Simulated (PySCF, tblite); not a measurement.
# C4H10Ge2OSi: geometry, infrared bands and NMR shifts

Aim: predict the infrared bands and NMR shifts of C4H10Ge2OSi (`CC#[C][Ge@@H]1[O][CH2][Ge@H]1[SiH3]`).

The runs use tblite 0.8.0 and PySCF 2.14.0, with density-fitted response routines of our own; the level of theory stands in each step. All values are computed, except where a source is named. Atoms are numbered from 0 throughout.

## (1) The starting structure

18 atoms, charge 0, multiplicity 1; geometry from: force field or distance geometry start.

Bonds of the start (Å): C0–C1 1.48, C1–C2 1.20, C2–Ge3 1.92, Ge3–O4 1.77, O4–C5 1.41, C5–Ge6 1.94, Ge6–Si7 2.28, Ge6–Ge3 2.36, C0–H8 1.11, C0–H9 1.11, C0–H10 1.11, Ge3–H11 1.54, C5–H12 1.11, C5–H13 1.12, Ge6–H14 1.55, Si7–H15 1.47, Si7–H16 1.47, Si7–H17 1.48.

## (2) Relaxing the molecule with GFN2-xTB

Job settings and geometry (Å):

```
{"job": {"kind": "relax", "xc": "GFN2-xTB", "basis": "xTB"}, "charge": 0, "multiplicity": 1}
C      4.356300     0.795100    -0.111900
C      2.980600     0.255500     0.025300
C      1.876100    -0.185300     0.164600
Ge     0.088900    -0.839800     0.378900
O     -0.302100    -2.144000    -0.755500
C     -1.403200    -1.532100    -1.398800
Ge    -1.559700     0.319700    -0.856800
Si    -3.498200     0.874800     0.211300
H      5.109500    -0.015900    -0.147000
H      4.423300     1.368300    -1.064000
H      4.535200     1.505500     0.724700
H     -0.202300    -1.148200     1.860800
H     -2.327100    -2.101900    -1.160700
H     -1.233900    -1.571700    -2.505200
H     -0.983400     1.380400    -1.826200
H     -3.374500     1.005600     1.674700
H     -4.524600    -0.112600    -0.135600
H     -3.969700     2.152800    -0.355300
```

On the command line:

```console
$ OMP_NUM_THREADS=1 python probes_run.py task.json out
```

One launch serves the whole session: the jobs run in the order shown.

The log of the run:

```text
step      E/eV     max force
  0    -631.91238    2.618
  1    -632.05211    3.674
  2    -632.18481    1.737
  3    -632.25232    0.763
  4    -632.31778    0.467
  5    -632.35480    0.595
  6    -632.38848    0.651
  7    -632.41498    0.458
  8    -632.43217    0.299
  9    -632.44406    0.305
 10    -632.45608    0.369
 11    -632.46579    0.287
 12    -632.47305    0.171
 13    -632.47887    0.174
 14    -632.48384    0.152
 15    -632.48840    0.190
 16    -632.49268    0.183
 17    -632.49670    0.194
 18    -632.50047    0.146
 19    -632.50354    0.149
 20    -632.50558    0.147
 21    -632.50698    0.121
 22    -632.50825    0.092
 23    -632.50966    0.127
 24    -632.51131    0.113
 25    -632.51305    0.105
 26    -632.51477    0.095
 27    -632.51654    0.130
 28    -632.51853    0.168
 29    -632.52069    0.149
 30    -632.52277    0.108
 31    -632.52457    0.094
 32    -632.52637    0.122
 33    -632.52866    0.166
 34    -632.53148    0.180
 35    -632.53415    0.139
 36    -632.53603    0.077
 37    -632.53723    0.068
 38    -632.53821    0.078
 39    -632.53929    0.086
 40    -632.54048    0.086
 41    -632.54159    0.091
 42    -632.54244    0.085
 43    -632.54303    0.055
 44    -632.54346    0.056
 45    -632.54379    0.043
 46    -632.54401    0.030
 47    -632.54415    0.028
 48    -632.54427    0.031
 49    -632.54442    0.031
 50    -632.54461    0.042
 51    -632.54486    0.045
 52    -632.54510    0.051
 53    -632.54533    0.050
 54    -632.54552    0.047
 55    -632.54573    0.047
 56    -632.54596    0.037
 57    -632.54619    0.039
 58    -632.54636    0.031
 59    -632.54650    0.037
 60    -632.54665    0.039
 61    -632.54687    0.062
 62    -632.54719    0.073
 63    -632.54752    0.058
 64    -632.54778    0.035
 65    -632.54793    0.025
 66    -632.54804    0.035
 67    -632.54817    0.039
 68    -632.54832    0.032
 69    -632.54847    0.028
 70    -632.54858    0.028
 71    -632.54871    0.033
 72    -632.54886    0.035
 73    -632.54904    0.034
 74    -632.54916    0.021
 75    -632.54922    0.016
 76    -632.54927    0.017
 77    -632.54935    0.025
 78    -632.54946    0.033
 79    -632.54960    0.028
 80    -632.54971    0.022
 81    -632.54979    0.020
 82    -632.54988    0.020
 83    -632.54997    0.022
 84    -632.55005    0.018
 85    -632.55011    0.015
 86    -632.55016    0.020
 87    -632.55023    0.025
 88    -632.55034    0.027
 89    -632.55047    0.027
 90    -632.55059    0.032
 91    -632.55067    0.025
 92    -632.55072    0.020
 93    -632.55075    0.011
 94    -632.55078    0.013
 95    -632.55081    0.015
 96    -632.55085    0.021
 97    -632.55091    0.025
 98    -632.55097    0.020
 99    -632.55102    0.017
100    -632.55106    0.014
101    -632.55110    0.017
102    -632.55115    0.019
103    -632.55118    0.013
104    -632.55121    0.012
105    -632.55124    0.022
106    -632.55129    0.049
107    -632.55134    0.057
108    -632.55140    0.018
109    -632.55145    0.014
110    -632.55147    0.012
111    -632.55152    0.019
112    -632.55158    0.026
113    -632.55164    0.024
114    -632.55168    0.014
115    -632.55170    0.009
```

Along the way: (not every step is listed)

| step | energy from step 0 (eV) | largest force (eV/Å) |
| --- | --- | --- |
| 0 | 0.0000 | 2.6181 |
| 1 | -0.1397 | 3.6738 |
| 2 | -0.2724 | 1.7367 |
| 3 | -0.3399 | 0.7625 |
| 4 | -0.4054 | 0.4666 |
| 5 | -0.4424 | 0.5949 |
| 6 | -0.4761 | 0.6512 |
| 7 | -0.5026 | 0.4577 |
| 8 | -0.5198 | 0.2994 |
| 18 | -0.5881 | 0.1464 |
| 28 | -0.6062 | 0.1681 |
| 38 | -0.6258 | 0.0779 |
| 48 | -0.6319 | 0.0313 |
| 58 | -0.6340 | 0.0307 |
| 68 | -0.6359 | 0.0317 |
| 78 | -0.6371 | 0.0333 |
| 88 | -0.6380 | 0.0267 |
| 98 | -0.6386 | 0.0197 |
| 108 | -0.6390 | 0.0184 |
| 110 | -0.6391 | 0.0117 |
| 111 | -0.6391 | 0.0187 |
| 112 | -0.6392 | 0.0257 |
| 113 | -0.6393 | 0.0244 |
| 114 | -0.6393 | 0.0143 |
| 115 | -0.6393 | 0.0085 |

Close pairs (by a distance rule), those that changed most:

| bond | before (Å) | after (Å) | change (Å) |
| --- | --- | --- | --- |
| Ge6–Si7 | 2.282 | 2.379 | +0.097 |
| Ge3–Ge6 | 2.364 | 2.460 | +0.096 |
| C5–Ge6 | 1.936 | 2.028 | +0.092 |
| Ge3–O4 | 1.772 | 1.833 | +0.061 |
| C0–C1 | 1.484 | 1.447 | -0.037 |
| C5–H13 | 1.120 | 1.096 | -0.024 |
| C0–H9 | 1.113 | 1.090 | -0.024 |
| C0–H10 | 1.112 | 1.090 | -0.022 |

The end geometry stands in the next job.

## (3) Harmonic vibrations with GFN2-xTB

Job settings and geometry (Å):

```
{"job": {"kind": "ir", "xc": "GFN2-xTB", "basis": "xTB"}, "charge": 0, "multiplicity": 1}
C      4.506318     0.697750    -0.182981
C      3.144943     0.268715     0.056411
C      2.019931    -0.104166     0.284080
Ge     0.194855    -0.633309     0.536447
O     -0.196287    -1.910483    -0.719333
C     -1.331359    -1.495938    -1.441421
Ge    -1.744262     0.320096    -0.639907
Si    -3.899957     0.935092     0.155356
H      5.170310    -0.165768    -0.203127
H      4.571093     1.216844    -1.138843
H      4.826939     1.372341     0.610616
H      0.214022    -1.377164     1.892286
H     -2.145781    -2.219383    -1.302744
H     -1.103233    -1.467346    -2.513295
H     -1.181368     1.384779    -1.612295
H     -3.880728     1.130450     1.605683
H     -4.853598    -0.124359    -0.177211
H     -4.320598     2.178168    -0.486137
```

The log of the run:

```text
mode    cm-1     km/mol
  1     -29.7      0.02
  2      23.5      0.02
  3      27.8      0.35
  4      37.4      0.64
  5      53.7      2.38
  6      77.0      6.63
  7     125.2      0.09
  8     159.4     11.46
  9     211.6      7.62
 10     212.9     19.02
 11     293.6      1.56
 12     308.9      5.37
 13     321.6      5.19
 14     343.3      6.93
 15     398.9    117.42
 16     425.3     59.01
 17     441.3     70.89
 18     461.0    127.58
 19     486.2    158.35
 20     563.0    324.22
 21     581.6    141.89
 22     616.3     20.97
 23     664.2    133.45
 24     741.3    597.20
 25     773.0    124.63
 26     777.4    149.83
 27     779.7    119.70
 28    1007.0    117.39
 29    1014.1      9.12
 30    1015.9      4.68
 31    1052.3      0.11
 32    1163.1      5.80
 33    1209.8     16.13
 34    1379.6      1.28
 35    1448.4      7.21
 36    1449.7      7.74
 37    1472.8      2.59
 38    1648.6    237.08
 39    1687.9   1059.78
 40    2246.3    131.41
 41    2253.8    313.61
 42    2277.2    291.37
 43    2288.8    214.79
 44    2844.9     81.42
 45    2884.5     56.91
 46    3004.2     19.45
 47    3006.3     15.94
 48    3012.3     28.38
```

Which atoms move in the most intense modes:

| cm⁻¹ | km/mol | atoms |
| --- | --- | --- |
| 486 | 158.3 | O4 43 %, H11 22 %, C5 11 % |
| 563 | 324.2 | H14 47 %, H11 23 % |
| 741 | 597.2 | H16 18 %, H13 17 %, H17 15 %, H15 15 % |
| 1649 | 237.1 | H11 79 %, H14 20 % |
| 1688 | 1059.8 | H14 79 %, H11 20 % |
| 2254 | 313.6 | H15 63 %, H16 33 % |
| 2277 | 291.4 | H17 94 % |
| 2289 | 214.8 | C1 55 %, C2 44 % |

## (4) Nuclear shieldings: PBE0/pcSseg-1

Settings changed since step 3:

```diff
@@ -1,2 +1,2 @@
-{"job": {"kind": "ir", "xc": "GFN2-xTB", "basis": "xTB"}, "charge": 0, "multiplicity": 1}
+{"job": {"kind": "nmr", "xc": "PBE0", "basis": "pcSseg-1"}, "charge": 0, "multiplicity": 1}
 C      4.506318     0.697750    -0.182981
```

Method: GIAO PBE0/pcSseg-1 NMR shielding, non-relativistic, gas phase.

The log of the run:

```text
coarse grid: 71864 points
cycle   1  E = -4675.4908048167  dE = -5.452e-01  |g| = 1.431e+00  |ddm| = 4.571e+00
cycle   2  E = -4674.8909442126  dE =  5.999e-01  |g| = 2.176e+00  |ddm| = 3.120e+00
cycle   3  E = -4675.6495053058  dE = -7.586e-01  |g| = 5.377e-01  |ddm| = 2.717e+00
cycle   4  E = -4675.7037772499  dE = -5.427e-02  |g| = 1.092e-01  |ddm| = 5.466e-01
cycle   5  E = -4675.7052772014  dE = -1.500e-03  |g| = 2.695e-02  |ddm| = 1.355e-01
cycle   6  E = -4675.7054529427  dE = -1.757e-04  |g| = 7.380e-03  |ddm| = 4.323e-02
cycle   7  E = -4675.7054661940  dE = -1.325e-05  |g| = 2.820e-03  |ddm| = 9.382e-03
cycle   8  E = -4675.7054674706  dE = -1.277e-06  |g| = 1.229e-03  |ddm| = 2.858e-03
final grid: 147768 points
cycle   9  E = -4675.7054585471  dE =  1.514e-06  |g| = 2.793e-03  |ddm| = 3.544e-03
cycle  10  E = -4675.7054499037  dE =  8.643e-06  |g| = 6.485e-03  |ddm| = 6.472e-03
cycle  11  E = -4675.7054605073  dE = -1.060e-05  |g| = 1.188e-04  |ddm| = 4.544e-03
cycle  12  E = -4675.7054605104  dE = -3.106e-09  |g| = 1.767e-05  |ddm| = 1.000e-04
cycle  13  E = -4675.7054605104  dE = -6.821e-11  |g| = 6.946e-06  |ddm| = 1.948e-05
converged SCF energy = -4675.7054605104

GIAO shielding tensors (ppm)
atom      isotropic    diamagn.    paramagn.     s11        s22        s33       span
  0 C      180.795     252.071     -71.276    172.356    172.939    197.091     24.735
  1 C       71.645     274.258    -202.613    -18.700    -13.663    247.299    265.998
  2 C       97.284     270.960    -173.676      5.563     13.423    272.866    267.303
  3 Ge    1313.134    2756.129   -1442.995   1155.341   1274.717   1509.344    354.003
  4 O      228.248     403.708    -175.460    129.397    176.648    378.700    249.303
  5 C      113.081     246.009    -132.928     61.680    102.496    175.067    113.387
  6 Ge    1415.875    2760.872   -1344.996   1096.886   1457.562   1693.177    596.290
  7 Si     457.512     879.426    -421.914    446.613    453.717    472.206     25.594
  8 H       29.580      26.309       3.271     24.505     27.774     36.462     11.956
  9 H       29.597      29.838      -0.241     24.381     28.234     36.177     11.796
 10 H       29.626      27.642       1.984     24.558     27.923     36.398     11.840
 11 H       25.168      28.433      -3.265     18.488     21.253     35.763     17.275
 12 H       26.676      29.592      -2.916     21.666     26.397     31.964     10.298
 13 H       26.558      29.948      -3.391     21.656     25.653     32.364     10.708
 14 H       25.692      31.367      -5.675     20.285     22.500     34.292     14.007
 15 H       27.786      27.846      -0.060     23.892     26.104     33.364      9.472
 16 H       27.827      27.689       0.138     23.944     25.946     33.589      9.646
 17 H       28.010      27.664       0.346     23.617     26.020     34.393     10.776
```

Run time: 2.4 min. Hardware: 1 thread of Arm Neoverse N1, shared host; peak memory 1.1 GiB.

Shifts follow as δ = σ(reference) − σ, with reference shieldings (ppm) from runs at the same level and on the same kind of geometry: 1H TMS 31.72, 13C TMS 186.9, 29Si TMS 349.2, 17O H2O 336.1, 73Ge GeMe4 1331. The references are single molecules in the gas phase, so shifts against H2O, NH3, PH3, H3PO4 or CFCl3 are not on the usual liquid scales and can be off by tens of ppm. Atoms listed in one row are averaged.

| atoms | environment | σ (ppm) | δ (ppm) |
| --- | --- | --- | --- |
| C1 | alkyne carbon | 71.6 | 115.3 |
| C2 | alkyne carbon | 97.3 | 89.6 |
| C5 | sp3 CH2 bonded to Ge and O | 113.1 | 73.8 |
| C0 | propargylic methyl carbon | 180.8 | 6.1 |
| H11 | hydrogen on a germanium bonded to C, Ge, O, in a 4-membered ring | 25.17 | 6.55 |
| H14 | hydrogen on a germanium bonded to C, Ge, Si, in a 4-membered ring | 25.69 | 6.02 |
| H13 | hydrogen on an sp3 CH2 bonded to Ge and O | 26.56 | 5.16 |
| H12 | hydrogen on an sp3 CH2 bonded to Ge and O | 26.68 | 5.04 |
| H15, H16, H17 | hydrogen on a silicon bonded to Ge | 27.87 | 3.84 |
| H8, H9, H10 | hydrogen on a propargylic methyl carbon | 29.60 | 2.12 |
| Ge3 | germanium bonded to C, Ge, O, H, in a 4-membered ring | 1313 | 18 |
| Ge6 | germanium bonded to C, Ge, Si, H, in a 4-membered ring | 1416 | -85 |
| O4 | oxygen bonded to C, Ge, in a 4-membered ring | 228.2 | 107.8 |
| Si7 | silicon bonded to Ge, 3 H | 457.5 | -108.4 |

Charges from the same density, by scheme (e):

| atoms | Mulliken | IAO | Hirshfeld | ESP fit |
| --- | --- | --- | --- | --- |
| C0 | -0.16 | -0.44 | -0.09 | -0.57 |
| C1 | -0.24 | 0.01 | -0.03 | 0.23 |
| C2 | -0.39 | -0.35 | -0.19 | -0.41 |
| Ge3 | 0.78 | 0.75 | 0.35 | 0.42 |
| O4 | -0.68 | -0.61 | -0.27 | -0.42 |
| C5 | -0.05 | -0.24 | -0.08 | 0.10 |
| Ge6 | -0.24 | 0.18 | 0.18 | 0.00 |
| Si7 | 0.40 | 0.33 | 0.23 | 0.27 |

Mayer bond orders: C0–C1 1.16, C1–C2 2.74, C2–Ge3 0.83, Ge3–O4 0.79, O4–C5 0.92, C5–Ge6 0.93, Ge6–Si7 0.85, Ge6–Ge3 0.90.

Ring of atoms Ge3, O4, C5, Ge6: NICS(0) 0.1, NICS(1) 0.2, NICS(1)zz 7.5 ppm (means of both faces).

The fields below are evaluated on a grid from the run's orbitals.

Frontier orbitals at PBE0/pcSseg-1, with the share of their density that lies nearest to each atom:

| orbital | energy (eV) | lies on |
| --- | --- | --- |
| HOMO | -7.18 | O4 34 %; Ge6 13 %; C1, C2 about 10 % each |
| LUMO | -1.24 | Ge3, Ge6 about 24 % each; Si7 7 %; C1, C2 about 7 % each |

ELF in a plane through or near 7 of the atoms.

Ten even steps from '0' (0.00) to '9' (1.00):
```
0000000000000000000000000000
0000000000000000000000000000
0000000000000000000000000000
0000000000000000000000000000
0000010000000000000111000000
0001996000000000001344200000
0006998013200022113312210000
0004998256531266447264330000
0001575838763587228632995000
0004875788384367225839999000
0019995668483135214439999000
0009992367652221453107995000
0003860034302775562000430000
0000000001005848499500000000
0000000000006886599900000000
0000000000003651299900000000
0000000000000220068300000000
0000000000000000000000000000
0000000000000000000000000000
0000000000000000000000000000
```
The map spans 15.5 Å across and 9.9 Å up, centred on the molecule. Atoms in the plane (x, y in Å): C1 (-3.2, 0.3), O4 (0.3, -1.9), Si7 (3.9, 1.2), H8 (-5.2, -0.3), H10 (-4.9, 1.5), H12 (2.2, -2.4), H16 (4.9, 0.1).

On the surface of density 0.002 e/bohr³ the electrostatic potential runs from -1.83 V near O4 to 1.24 V near Ge3.

## (5) Summary of results

| quantity | value |
| --- | --- |
| strongest single infrared mode (GFN2-xTB) | 1688 cm⁻¹, 1060 km/mol |
| zero-point energy (GFN2-xTB) | 70.4 kcal/mol |
| 13C shifts against TMS (PBE0/pcSseg-1) | 115.3, 89.6, 73.8, 6.1 ppm |
| 1H shifts against TMS (PBE0/pcSseg-1, means over atoms taken as alike) | 6.55, 6.02, 5.16, 5.04, 3.84, 2.12 ppm |
| 73Ge shifts against GeMe4 (PBE0/pcSseg-1) | 18, -85 ppm |
| 17O shifts against H2O (PBE0/pcSseg-1) | 107.8 ppm |
| 29Si shifts against TMS (PBE0/pcSseg-1) | -108.4 ppm |
| surface potential, least and greatest | -1.83 V and 1.24 V |

In words: The optimisation took 115 steps and gained 0.639 eV; among the close pairs (by a distance rule), Ge6–Si7 changed most, from 2.282 to 2.379 Å. The lowest mode is imaginary (30i cm⁻¹), so the xTB geometry is not a minimum. The strongest single mode, at 1688 cm⁻¹, moves mainly H14. GFN2-xTB is a fitted tight-binding method: band positions and strengths are rough. Its intensities can rank the bands wrongly. At PBE0/pcSseg-1: The largest span, 596 ppm, is at Ge6, where the paramagnetic term is -1345 ppm. At PBE0/pcSseg-1, counted by nearest atom on the grid, the HOMO lies on O4 34 %; Ge6 13 %, the LUMO on Ge3, Ge6 about 24 % each; Si7 7 %. Spin-orbit coupling is left out, which matters for shieldings and couplings at and beside the heavy atoms.
